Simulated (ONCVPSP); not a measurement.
# Pseudopotential generation for Ac: ONCV, LDA (Perdew-Wang 92)

Aim: build the potential from the settings below, then test how well it stands in for the atom: other configurations, scattering, ghost states and the plane-wave cutoff that it needs.

The numbers are computed with ONCVPSP 4.0.1 (LDA (Perdew-Wang 92), scalar-relativistic, spin-unpolarised reference atom).

## Step 1: Starting point

Typed settings, in words:

```json
{
 "element": "actinium (Ac, Z = 89)",
 "type": "optimised norm-conserving Vanderbilt (ONCV)",
 "frozen core": "[Xe] 4f14 5d10",
 "valence charge": "11",
 "reference configuration": "6s2 6p6 6d1 (charge +2)",
 "partial waves": "6s: rc 2.70 bohr, ncon 4, nbas 6, qcut 4.6 1/bohr, 1 projector; 6p: rc 3.30 bohr, ncon 5, nbas 10, qcut 4.2 1/bohr, 3 projectors, debl 2.8 Ha; 6d: rc 2.80 bohr, ncon 4, nbas 7, qcut 4.1 1/bohr, 2 projectors, debl 2.2 Ha; f scattering state at 0.3 Ha: rc 3.15 bohr, ncon 4, nbas 8, qcut 4 1/bohr, 3 projectors, debl 3.3 Ha",
 "local potential": "polynomial inside 2.50 bohr (lpopt 4, dvloc0 3 Ha)",
 "core correction": "polynomial model core, fcfact 0.65"
}
```

An earlier all-electron run gives the scale for the radii.

All-electron outer shells of the reference configuration (LDA (PZ), scalar-relativistic, ld1.x):

```
shell  level (eV)  outermost node (bohr)  outermost maximum (bohr)
   6p      -32.69                   0.95                      1.75
   7s      -14.16                   1.87                      3.40
   6d      -13.56                   1.17                      2.49
   5f      -12.38                   0.47                      1.25
   7p       -9.68                   2.31                      4.31
```

## Step 2: Generation

The input, Ac.dat:

```
# ATOM AND REFERENCE CONFIGURATION
# atsym  z   nc   nv     iexc    psfile
  Ac 89.00   13    3  -001012      upf
#
#   n    l    f
    1    0    2.00
    2    0    2.00
    2    1    6.00
    3    0    2.00
    3    1    6.00
    3    2   10.00
    4    0    2.00
    4    1    6.00
    4    2   10.00
    4    3   14.00
    5    0    2.00
    5    1    6.00
    5    2   10.00
    6    0    2.00
    6    1    6.00
    6    2    1.00
#
# PSEUDOPOTENTIAL AND OPTIMIZATION
# lmax
    3
#
#   l,   rc,      ep,       ncon, nbas, qcut
    0    2.70    0.00    4    6    4.60
    1    3.30    0.00    5   10    4.20
    2    2.80    0.00    4    7    4.10
    3    3.15    0.30    4    8    4.00
#
# LOCAL POTENTIAL
# lloc, lpopt,  rc(5),   dvloc0
    4    4    2.50    3.00
#
# VANDERBILT-KLEINMAN-BYLANDER PROJECTORs
# l, nproj, debl
    0    1    2.20
    1    3    2.80
    2    2    2.20
    3    3    3.30
#
# MODEL CORE CHARGE
# icmod, fcfact, rcfact
    1    0.65    0.00
#
# LOG DERIVATIVE ANALYSIS
# epsh1, epsh2, depsh
   -3.00    5.00    0.02
#
# OUTPUT GRID
# rlmax, drl
    6.00    0.01
#
# TEST CONFIGURATIONS
# ncnf
    4
# nvcnf
#   n    l    f
    4
    6    0    2.00
    6    1    6.00
    6    2    1.00
    7    0    2.00
#
    4
    6    0    2.00
    6    1    6.00
    6    2    1.00
    7    0    1.00
#
    3
    6    0    2.00
    6    1    6.00
    6    2    0.00
#
    4
    6    0    1.00
    6    1    6.00
    6    2    1.00
    7    0    2.00
#
```

On the command line:

```sh
oncvpsp.x < Ac.dat > Ac.out
```

Output in Ac.out (without the consistency checks and plot data):

```text
ONCVPSP  (Optimized Norm-Conservinng Vanderbilt PSeudopotential)
scalar-relativistic version 4.0.1

#   n    l    f        energy (Ha)
    1    0    2.00    -3.9342652E+03
    2    0    2.00    -7.2672191E+02
    2    1    6.00    -6.1028968E+02
    3    0    2.00    -1.8155948E+02
    3    1    6.00    -1.4897305E+02
    3    2   10.00    -1.1928445E+02
    4    0    2.00    -4.5432151E+01
    4    1    6.00    -3.4777021E+01
    4    2   10.00    -2.3583493E+01
    4    3   14.00    -1.1532050E+01
    5    0    2.00    -1.0127941E+01
    5    1    6.00    -6.9022205E+00
    5    2   10.00    -3.4129754E+00
    6    0    2.00    -1.9628034E+00
    6    1    6.00    -1.2012509E+00
    6    2    1.00    -4.9815289E-01

Reference configufation results
  iterations    24
  all-electron total energy (Ha)   -2.56901510D+04

Begin loop to  construct optimized pseudo wave functions
and semi-local pseudopoentials for all angular momenta

Calculating optimized projector #   1

 for l=   0

    Fraction of norm inside rc  0.971024
    Optimizing pswf for qcut=   4.61 a_B^-1,  ecut=  10.62 Ha
    Residual kinetic energy error=  2.62D-06 Ha

    Energy error per electron        Cutoff
         Ha          eV             Ha
         0.01000     0.27211        4.87
         0.00100     0.02721        6.96
         0.00010     0.00272        8.48
         0.00001     0.00027        9.71

WARNING wellstate: moderately localized bound state found for n= 7 l=  1
WARNING scattering state with energy  0.05000000
WARNING will be used for the first projector

   Wellstate for l =  1  n =  8
     eigenvalue =   0.0500
     asymptotic potential =   0.5500
     half-point radius =  7.7201

   Wellstate for l =  1  n = 10
     eigenvalue =   2.8500
     asymptotic potential =   3.3500
     half-point radius =  5.1993

Calculating optimized projector #   1

 for l=   1

    Fraction of norm inside rc  0.965794
    Optimizing pswf for qcut=   4.20 a_B^-1,  ecut=   8.83 Ha
    Residual kinetic energy error=  1.08D-06 Ha

    Energy error per electron        Cutoff
         Ha          eV             Ha
         0.01000     0.27211        3.02
         0.00100     0.02721        3.87
         0.00010     0.00272        4.97
         0.00001     0.00027        6.92

Calculating optimized projector #   2

 for l=   1

    Fraction of norm inside rc  0.160481
    Optimizing pswf for qcut=   4.20 a_B^-1,  ecut=   8.83 Ha
    Residual kinetic energy error=  5.94D-06 Ha

    Energy error per electron        Cutoff
         Ha          eV             Ha
         0.01000     0.27211        2.78
         0.00100     0.02721        3.81
         0.00010     0.00272        6.42
         0.00001     0.00027        8.76

Calculating optimized projector #   3

 for l=   1

    Fraction of norm inside rc  0.146241
    Optimizing pswf for qcut=   4.20 a_B^-1,  ecut=   8.83 Ha
    Residual kinetic energy error=  4.26D-04 Ha

    Energy error per electron        Cutoff
         Ha          eV             Ha
         0.01000     0.27211        6.44
         0.00100     0.02721        8.50
         0.00010     0.00272       21.57
         0.00001     0.00027       45.15

   Wellstate for l =  2  n =  9
     eigenvalue =   1.7018
     asymptotic potential =   2.2018
     half-point radius =  5.5794

Calculating optimized projector #   1

 for l=   2

    Fraction of norm inside rc  0.500653
    Optimizing pswf for qcut=   4.11 a_B^-1,  ecut=   8.43 Ha
    Residual kinetic energy error=  1.27D-05 Ha

    Energy error per electron        Cutoff
         Ha          eV             Ha
         0.01000     0.27211        2.82
         0.00100     0.02721        3.81
         0.00010     0.00272        5.47
         0.00001     0.00027        9.58

Calculating optimized projector #   2

 for l=   2

    Fraction of norm inside rc  0.115958
    Optimizing pswf for qcut=   4.11 a_B^-1,  ecut=   8.43 Ha
    Residual kinetic energy error=  2.94D-04 Ha

    Energy error per electron        Cutoff
         Ha          eV             Ha
         0.01000     0.27211        4.29
         0.00100     0.02721        5.76
         0.00010     0.00272       13.79
         0.00001     0.00027       26.55

WARNING wellstate: localized bound state found for n= 5 l= 3
WARNING this state with energy -0.45485705
WARNING will be used for the first projector

   Wellstate for l =  3  n =  9
     eigenvalue =   2.8451
     asymptotic potential =   3.3451
     half-point radius =  5.2468

   Wellstate for l =  3  n = 11
     eigenvalue =   6.1451
     asymptotic potential =   6.6451
     half-point radius =  5.1000

Calculating optimized projector #   1

 for l=   3

    Fraction of norm inside rc  0.917718
    Optimizing pswf for qcut=   4.00 a_B^-1,  ecut=   7.99 Ha
    Residual kinetic energy error=  6.47D-03 Ha

    Energy error per electron        Cutoff
         Ha          eV             Ha
         0.01000     0.27211        7.64
         0.00100     0.02721       22.47
         0.00010     0.00272       28.33
         0.00001     0.00027       40.92

Calculating optimized projector #   2

 for l=   3

    Fraction of norm inside rc  0.171796
    Optimizing pswf for qcut=   4.00 a_B^-1,  ecut=   7.99 Ha
    Residual kinetic energy error=  2.06D-01 Ha

    Energy error per electron        Cutoff
         Ha          eV             Ha
         0.01000     0.27211       32.85
         0.00100     0.02721       39.13
         0.00010     0.00272       54.36
         0.00001     0.00027       87.39

Calculating optimized projector #   3

 for l=   3

    Fraction of norm inside rc  0.121962
    Optimizing pswf for qcut=   4.00 a_B^-1,  ecut=   7.99 Ha
    Residual kinetic energy error=  6.85D-01 Ha

    Energy error per electron        Cutoff
         Ha          eV             Ha
         0.01000     0.27211       42.51
         0.00100     0.02721       51.29
         0.00010     0.00272       72.91

Construct Vanderbilt / Kleinmman-Bylander projectors

B matrix Hermiticity error, ll=   1
   1   2   -8.3119E-05
   1   3   -2.8953E-04
   2   3   -9.4762E-05

  Orthonormal projector coefficients  5.4217E+01 -1.7167E+00  7.6147E-01

B matrix Hermiticity error, ll=   2
   1   2    1.0692E-04

  Orthonormal projector coefficients -1.0659E+00  8.8862E-01

B matrix Hermiticity error, ll=   3
   1   2   -2.3813E-04
   1   3   -4.4449E-04
   2   3   -1.6116E-04

  Orthonormal projector coefficients  1.4150E+01 -9.0673E+00 -2.9481E+00

Model core correction analysis
  based on d2Exc/dn_idn_j

d2excae - all-electron derivatives

   -2.102053D-02   -1.757679D-02   -7.200782D-03
   -1.757673D-02   -1.901209D-02   -1.197253D-02
   -7.200538D-03   -1.197181D-02   -1.404930D-02

d2excps - pseudofunction derivatives with no core correction

   -3.656772D-02   -2.567470D-02   -9.167452D-03
   -2.567601D-02   -2.364744D-02   -1.337554D-02
   -9.167477D-03   -1.337491D-02   -1.477189D-02

rms 2nd derivative error    6.721209E-03

Polynomial model core charge

d2excps - pseudofunction derivatives with core correction

   -1.838944D-02   -1.647477D-02   -7.672067D-03
   -1.647464D-02   -1.811221D-02   -1.222566D-02
   -7.671801D-03   -1.222491D-02   -1.439293D-02

rms 2nd derivative error    1.098074E-03

Pseudoatom total energy  -29.737376

Diagnostic tests using Vanderbilt-Kleinman-Bylander pseudopotentials
  1 or more projectors used as specified by nproj input data

   l    rcore       rmatch      e in        delta e   norm test  slope test

   0   2.7000004   2.7819783  -1.9628034   0.0000004   1.0000034   0.9999960

   1   3.3089879   3.4094559  -1.2012509   0.0000184   0.9995611   0.9995745
   1   3.3089879   3.4094559   0.0500000   0.0000148   1.0003043   1.0003043
   1   3.3089879   3.4094559   2.8500000   0.0000531   1.0000394   1.0000394

   2   2.8154622   2.9009457  -0.4981529   0.0000006   1.0000422   1.0000526
   2   2.8154622   2.9009457   1.7018471   0.0000338   1.0000913   1.0000914

   3   3.1543605   3.2501338  -0.4548570  -0.0000006   0.9995660   0.9995675
   3   3.1543605   3.2501338   2.8451430   0.0000448   1.0000722   1.0000722
run_diag: lschvkbbe ERROR   3   7   3  60  6.14514295E+00  6.80965725E+00
   3   3.1543605   3.2501338   6.1451430   0.6645143   1.1089256   0.2414749

 Testing for bound ghosts
   n   l    E NL Schr. Eq   E Basis Diag.   E Cutoff

   1   0       -1.962803       -1.962759     10.98

   2   1       -1.201232       -1.201230     56.62

   3   2       -0.498152       -0.497800     32.48

   4   3       -0.454858       -0.454828     49.70

 Testing for highly-localized positive-energy ghosts
       l    <radius>/rc     E Basis Diag.   E Cutoff

       1        0.446563       12.663360     56.62  WARNING - GHOST(+)

       1        0.504613       69.280359     56.62  WARNING - GHOST(+)

       3        0.509312        6.128892     49.70  WARNING - GHOST(+)

Test configuration 0

   n   l     f        eae           eps        diff
   1   0  2.0000-3934.26520788
   2   0  2.0000 -726.72191275
   2   1  6.0000 -610.28968209
   3   0  2.0000 -181.55947982
   3   1  6.0000 -148.97305143
   3   2 10.0000 -119.28444915
   4   0  2.0000  -45.43215113
   4   1  6.0000  -34.77702066
   4   2 10.0000  -23.58349255
   4   3 14.0000  -11.53205035
   5   0  2.0000  -10.12794057
   5   1  6.0000   -6.90222054
   5   2 10.0000   -3.41297542
   6   0  2.0000   -1.96280337   -1.96280300    3.73D-07
   6   1  6.0000   -1.20125093   -1.20123249    1.84D-05
   6   2  1.0000   -0.49815289   -0.49815226    6.31D-07

    Total energies and differences
      AE_ref= -2.56901510D+04  AE_tst= -2.56901510D+04  dif=  0.00D+00
      PS_ref= -2.97373757D+01  PS_tst= -2.97373757D+01  dif= -2.77D-12
      PSP excitation error=  2.77D-12

Test configuration 1

   n   l     f        eae           eps        diff
   1   0  2.0000-3933.79509404
   2   0  2.0000 -726.25305520
   2   1  6.0000 -609.82083695
   3   0  2.0000 -181.09062172
   3   1  6.0000 -148.50420240
   3   2 10.0000 -118.81566312
   4   0  2.0000  -44.96345944
   4   1  6.0000  -34.30837850
   4   2 10.0000  -23.11490863
   4   3 14.0000  -11.06347787
   5   0  2.0000   -9.66032507
   5   1  6.0000   -6.43498270
   5   2 10.0000   -2.94657981
   6   0  2.0000   -1.50046330   -1.50329223   -2.83D-03
   6   1  6.0000   -0.74421212   -0.74824880   -4.04D-03
   6   2  1.0000   -0.08721579   -0.09027465   -3.06D-03
   7   0  2.0000   -0.15014197   -0.14786689    2.28D-03

    Total energies and differences
      AE_ref= -2.56901510D+04  AE_tst= -2.56908115D+04  dif= -6.61D-01
      PS_ref= -2.97373757D+01  PS_tst= -3.03895556D+01  dif= -6.52D-01
      PSP excitation error= -8.38D-03

Test configuration 2

   n   l     f        eae           eps        diff
   1   0  2.0000-3934.01256516
   2   0  2.0000 -726.46999675
   2   1  6.0000 -610.03777545
   3   0  2.0000 -181.30758877
   3   1  6.0000 -148.72116692
   3   2 10.0000 -119.03259605
   4   0  2.0000  -45.18039089
   4   1  6.0000  -34.52529446
   4   2 10.0000  -23.33180333
   4   3 14.0000  -11.28036998
   5   0  2.0000   -9.87690752
   5   1  6.0000   -6.65144054
   5   2 10.0000   -3.16274739
   6   0  2.0000   -1.71533214   -1.71690781   -1.58D-03
   6   1  6.0000   -0.95741846   -0.95968505   -2.27D-03
   6   2  1.0000   -0.28070114   -0.28258678   -1.89D-03
   7   0  1.0000   -0.32789925   -0.32375006    4.15D-03

    Total energies and differences
      AE_ref= -2.56901510D+04  AE_tst= -2.56905744D+04  dif= -4.23D-01
      PS_ref= -2.97373757D+01  PS_tst= -3.01554888D+01  dif= -4.18D-01
      PSP excitation error= -5.29D-03

Test configuration 3

   n   l     f        eae           eps        diff
   1   0  2.0000-3934.61151503
   2   0  2.0000 -727.07008591
   2   1  6.0000 -610.63778724
   3   0  2.0000 -181.90684378
   3   1  6.0000 -149.32038350
   3   2 10.0000 -119.63204185
   4   0  2.0000  -45.77861515
   4   1  6.0000  -35.12337494
   4   2 10.0000  -23.92981939
   4   3 14.0000  -11.87831858
   5   0  2.0000  -10.47240623
   5   1  6.0000   -7.24602830
   5   2 10.0000   -3.75565722
   6   0  2.0000   -2.29713734   -2.29451956    2.62D-03
   6   1  6.0000   -1.52363156   -1.52276752    8.64D-04

    Total energies and differences
      AE_ref= -2.56901510D+04  AE_tst= -2.56895168D+04  dif=  6.34D-01
      PS_ref= -2.97373757D+01  PS_tst= -2.91031590D+01  dif=  6.34D-01
      PSP excitation error= -1.96D-06

Test configuration 4

   n   l     f        eae           eps        diff
   1   0  2.0000-3934.24093039
   2   0  2.0000 -726.69436911
   2   1  6.0000 -610.26210179
   3   0  2.0000 -181.53121646
   3   1  6.0000 -148.94474269
   3   2 10.0000 -119.25609585
   4   0  2.0000  -45.40264064
   4   1  6.0000  -34.74725244
   4   2 10.0000  -23.55348241
   4   3 14.0000  -11.50192661
   5   0  2.0000  -10.09251471
   5   1  6.0000   -6.86443015
   5   2 10.0000   -3.36876608
   6   0  1.0000   -1.87544678   -1.89315947   -1.77D-02
   6   1  6.0000   -1.08805797   -1.09913895   -1.11D-02
   6   2  1.0000   -0.35107409   -0.35276103   -1.69D-03
   7   0  2.0000   -0.37115922   -0.36774719    3.41D-03

    Total energies and differences
      AE_ref= -2.56901510D+04  AE_tst= -2.56891292D+04  dif=  1.02D+00
      PS_ref= -2.97373757D+01  PS_tst= -2.86963157D+01  dif=  1.04D+00
      PSP excitation error= -1.93D-02
```

Wall time 9.2 s (1 thread of Intel Xeon Platinum 8375C at 2.90GHz, shared host).

The projector energies used in the p channel were -1.201, 0.050, 2.850 Ha; the program set a typed value aside. The projector energies used in the f channel were -0.455, 2.845, 6.145 Ha; the program set a typed value aside.

All-electron and pseudo partial waves u(r) = r·R(r), from the program's wave files:

```csv
r (bohr),6s AE,6s PS
0.165,-0.0410,0.1126
0.330,0.2150,0.2296
0.495,-0.4363,0.3527
0.660,-0.4555,0.4790
0.825,-0.0291,0.6015
0.990,0.4367,0.7096
1.155,0.7623,0.7923
1.320,0.9244,0.8406
1.485,0.9587,0.8502
1.650,0.9107,0.8220
1.815,0.8183,0.7618
1.980,0.7076,0.6789
2.145,0.5954,0.5842
2.310,0.4907,0.4878
2.475,0.3980,0.3977
2.640,0.3188,0.3188
2.805,0.2528,0.2528
2.970,0.1987,0.1987
3.135,0.1551,0.1551
3.300,0.1204,0.1204
3.465,0.0929,0.0929
3.630,0.0714,0.0714
3.795,0.0546,0.0546
3.960,0.0417,0.0417
4.125,0.0317,0.0317
4.290,0.0240,0.0240
```

Densities times 4π (e/bohr³); a dash where the program caps the true core:

```csv
r (bohr),pseudo valence,true core,model core
0.165,1.009,–,45.19
0.495,1.622,–,40.14
0.825,2.353,43.49,24.66
1.155,2.626,9.353,8.51
1.485,2.273,1.595,1.595
1.815,1.575,0.2597,0.2597
2.145,0.9132,0.04231,0.04231
2.475,0.4701,0.006949,0.006949
2.805,0.2264,0.001151,0.001151
3.135,0.1076,0.0001918,0.0001918
3.465,0.05223,3.221e-05,3.221e-05
3.795,0.02618,5.464e-06,5.464e-06
4.125,0.01357,9.153e-07,9.153e-07
```

## Step 3: Transferability, from the output's test configurations

The tests as a table, with energies relative to 6s2 6p6 6d1.

| valence configuration | charge | ΔE all-electron (eV) | error AE − PS (meV) |
| --- | --- | --- | --- |
| 6s2 6p6 6d1 7s2 | 0 | -17.975 | -228 |
| 6s2 6p6 6d1 7s1 | +1 | -11.521 | -144 |
| 6s2 6p6 6d0 | +3 | 17.258 | -0.1 |
| 6s1 6p6 6d1 7s2 | +1 | 27.804 | -525 |

## Step 4: Does it scatter like the atom?

Taken from the files of the generation run. The phase is arctan(r·R′/R) of the radial function R, unwrapped, with energies in Ha. A pole is an energy at which the radial function vanishes at the test radius. The pseudo phase is shifted by a multiple of π to meet the all-electron one at the reference energy. Levels narrower than the energy grid can be missing from the poles. The last column is the largest difference on the grid between −0.5 and +0.5 Ha.

| channel | radius (bohr) | reference (Ha) | poles AE | poles PS | window around the reference with phases within 0.05 rad (Ha) | largest difference near zero (rad) |
| --- | --- | --- | --- | --- | --- | --- |
| s | 2.73 | -1.96 | -1.84, 1.80 | -1.84, 1.75 | below -0.6 | 0.150 |
| p | 3.35 | -1.20 | -1.12, 1.18, 4.66 | -1.12, 1.18, 4.85 | the whole range | 0.002 |
| d | 2.85 | -0.50 | 0.27, 3.91 | 0.27, 3.86 | the whole range | 0.000 |
| f | 3.19 | -0.45 | -0.37, 1.40, 4.41 | -0.30, 3.61 | -0.5 to -0.4 | 1.951 |

Phases (rad) along the scan:

| E (Ha) | f AE | f PS | s AE | s PS |
| --- | --- | --- | --- | --- |
| -2.98 | 1.415 | 1.444 | 1.307 | 1.308 |
| -2.54 | 1.398 | 1.436 | 1.201 | 1.204 |
| -2.10 | 1.374 | 1.425 | -0.382 | -0.373 |
| -1.66 | 1.337 | 1.409 | -1.698 | -1.696 |
| -1.22 | 1.269 | 1.381 | -1.867 | -1.858 |
| -0.78 | 1.046 | 1.284 | -2.112 | -2.083 |
| -0.34 | -1.637 | -1.539 | -2.970 | -2.820 |
| 0.10 | -2.474 | -1.692 | -4.156 | -4.084 |
| 0.54 | -4.284 | -1.737 | -4.476 | -4.455 |
| 0.98 | -4.597 | -1.777 | -4.598 | -4.591 |
| 1.42 | -4.716 | -1.832 | -4.668 | -4.668 |
| 1.86 | -4.820 | -1.935 | -4.718 | -4.727 |
| 2.30 | -5.047 | -2.253 | -4.765 | -4.790 |
| 2.74 | -7.009 | -3.909 | -4.818 | -4.896 |
| 3.18 | -7.653 | -4.559 | -4.900 | -5.330 |
| 3.62 | -7.766 | -4.714 | -5.092 | -7.407 |
| 4.06 | -7.821 | -4.799 | -6.113 | -7.699 |
| 4.50 | -7.862 | -4.871 | -7.416 | -7.783 |
| 4.94 | -7.903 | -4.955 | -7.645 | -7.831 |

## Step 5: Convergence and ghost test

Read off the output, the cutoffs (Ha) at which the residual kinetic energy of the hardest occupied pseudo-wave falls to 1 and 0.1 mHa per electron: 7.0 Ha and 8.5 Ha.

The program's own ghost test: no bound ghost flagged; GHOST(+) flagged for p at 344.6 eV, p at 1885.2 eV, f at 166.8 eV.

Cutoff (Ha) at which the first wave of each channel reaches a given error (Ha per electron):

```csv
error,s,p,d,f
1.0e-02,4.9,3.0,2.8,7.6
3.2e-03,6.1,3.5,3.4,11.0
1.0e-03,7.0,3.9,3.8,22.5
3.2e-04,7.9,4.3,4.3,26.0
1.0e-04,8.5,5.0,5.5,28.3
3.2e-05,9.1,5.9,7.2,33.4
1.0e-05,9.7,6.9,9.6,40.9
```

## Step 6: Results

```
                                                quantity                                                               value
  cutoffs for 1 and 0.1 mHa per electron, occupied waves                                                   7.0 Ha and 8.5 Ha
                                            bound ghosts                                                          none found
                                          GHOST(+) flags  p at 345 eV, f at 167 eV (1 near or above the test basis's cutoff)
                            largest test error (AE − PS)                                       -525 meV, for 6s1 6p6 6d1 7s2
largest phase difference near zero energy, channels read                                                           1.951 rad
 rms error of d²Exc/dn², without and with the model core                                                   6.72 and 1.10 mHa
                 projector energies reset by the program              p: -1.201, 0.050, 2.850 Ha; f: -0.455, 2.845, 6.145 Ha
```

What this shows: The worst unpolarised test, 6s1 6p6 6d1 7s2, is off by 525 meV on 27.8 eV; by total energies transferability rates as poor. By its cutoff, 7.0 Ha for the looser tolerance, it is soft on the atom at that tolerance. At the looser tolerance the 6s wave is the slowest; 6p needs 4 Ha. That counts occupied waves only; other projectors can need more. It is free of bound ghosts as far as tested. Of the channels read, f scatters worst near zero energy, by up to 1.95 rad. The program also flags highly localised states, GHOST(+) (p, f).
